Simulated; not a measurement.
What does this script print? It uses an electronic-structure code, Python API.

Script `energy_c3h7aso.py`:
```python
"""Electronic structure of the C3H7AsO molecule."""

import sys

import dft as az
from ase import Atoms
import numpy as np


def main() -> None:
    atoms = Atoms(["C", "C", "As", "C", "O", "H", "H", "H", "H", "H", "H", "H"], positions=[
        (-0.9625, 0.0811, 1.2589),
        (-0.0683, -0.2045, 0.36),
        (0.9248, -1.8446, 0.6076),
        (0.2989, 0.6996, -0.8183),
        (0.6768, 1.9285, -0.3803),
        (-1.2137, -0.4997, 2.0972),
        (-1.5661, 1.0377, 1.1344),
        (1.1774, -2.0791, -0.9182),
        (-0.3323, -2.7077, 0.6831),
        (1.0066, 0.228, -1.4348),
        (-0.7123, 0.8136, -1.3969),
        (0.8477, 2.492, -1.1586),
    ])
    molecule = az.Crystal.molecule_from_ase(atoms)

    calc = (
        molecule.calculation()
        .basis(gaussian="6-31G*")
        .functional("pbe")
        .forces()
    )
    print(calc.to_yaml())
    try:
        summary = calc.run().report
    except az.DftError as error:
        sys.exit(f"{type(error).__name__}: {error}")

    print(f"E = {summary['free_energy_ev']:.6f} eV = {summary['free_energy_ev'] / 27.211386246:.7f} Ha")
    print("converged:", summary["converged"], " doubts:", summary["published_state_doubts"] or "none")

    symbols = [site.symbol for site in molecule.cartesian_sites]
    print("forces (eV/A)")
    for symbol, f in zip(symbols, summary["forces_ev_ang"]):
        print(f"  {symbol:2s} {f[0]:9.4f} {f[1]:9.4f} {f[2]:9.4f}")

    charges = summary["charge_distribution"]
    print("dipole moment", round(4.803205 * float(np.linalg.norm(charges["dipole_moment_e_ang"])), 3), "D")
    print("Mulliken:", [(s, round(q, 3)) for s, q in zip(symbols, charges["mulliken_charges_e"])])


if __name__ == "__main__":
    main()
```

```console
$ python energy_c3h7aso.py
crystal:
  periodic: [false, false, false]
  atoms:
    - { symbol: C, position_ang: [-0.9625, 0.0811, 1.2589] }
    - { symbol: C, position_ang: [-0.0683, -0.2045, 0.36] }
    - { symbol: As, position_ang: [0.9248, -1.8446, 0.6076] }
    - { symbol: C, position_ang: [0.2989, 0.6996, -0.8183] }
    - { symbol: O, position_ang: [0.6768, 1.9285, -0.3803] }
    - { symbol: H, position_ang: [-1.2137, -0.4997, 2.0972] }
    - { symbol: H, position_ang: [-1.5661, 1.0377, 1.1344] }
    - { symbol: H, position_ang: [1.1774, -2.0791, -0.9182] }
    - { symbol: H, position_ang: [-0.3323, -2.7077, 0.6831] }
    - { symbol: H, position_ang: [1.0066, 0.228, -1.4348] }
    - { symbol: H, position_ang: [-0.7123, 0.8136, -1.3969] }
    - { symbol: H, position_ang: [0.8477, 2.492, -1.1586] }
basis:
  gaussian:
    orbitals: "6-31G*"
hamiltonian:
  xc: pbe
output:
  forces: true

E = -66087.887211 eV = -2428.6850590 Ha
converged: True  doubts: none
forces (eV/A)
  C    -2.3216    3.1877    0.0105
  C     1.8669   -0.4488   -1.6621
  As    0.9068   -0.4393   -0.1555
  C    -3.9588   -0.7528    0.2039
  O     1.0202    2.1789    1.0691
  H    -0.3284   -1.0566    1.3005
  H     0.5781   -0.8527    0.3059
  H    -0.2085   -0.1432    0.3003
  H    -0.1201   -0.3003   -0.1744
  H     1.3582   -0.9385   -1.3310
  H     1.1925   -0.4822    0.1756
  H     0.0146    0.0478   -0.0429
dipole moment 2.072 D
Mulliken: [('C', -0.374), ('C', 0.094), ('As', -0.095), ('C', -0.127), ('O', -0.549), ('H', 0.161), ('H', 0.149), ('H', 0.029), ('H', 0.059), ('H', 0.141), ('H', 0.12), ('H', 0.392)]
```

What to keep in mind:
- Total energies depend on the basis set; only differences at equal settings carry meaning.
- The geometry is a force-field or estimated start, not a minimum of this method, and the basis set is short of its limit.
- Wall time of the script: 5.2 s on 1 thread of Arm Neoverse V1, with other jobs on the host, peak memory 0.22 GiB.

(Lines on the test bed's own set-up are left out of the output.)
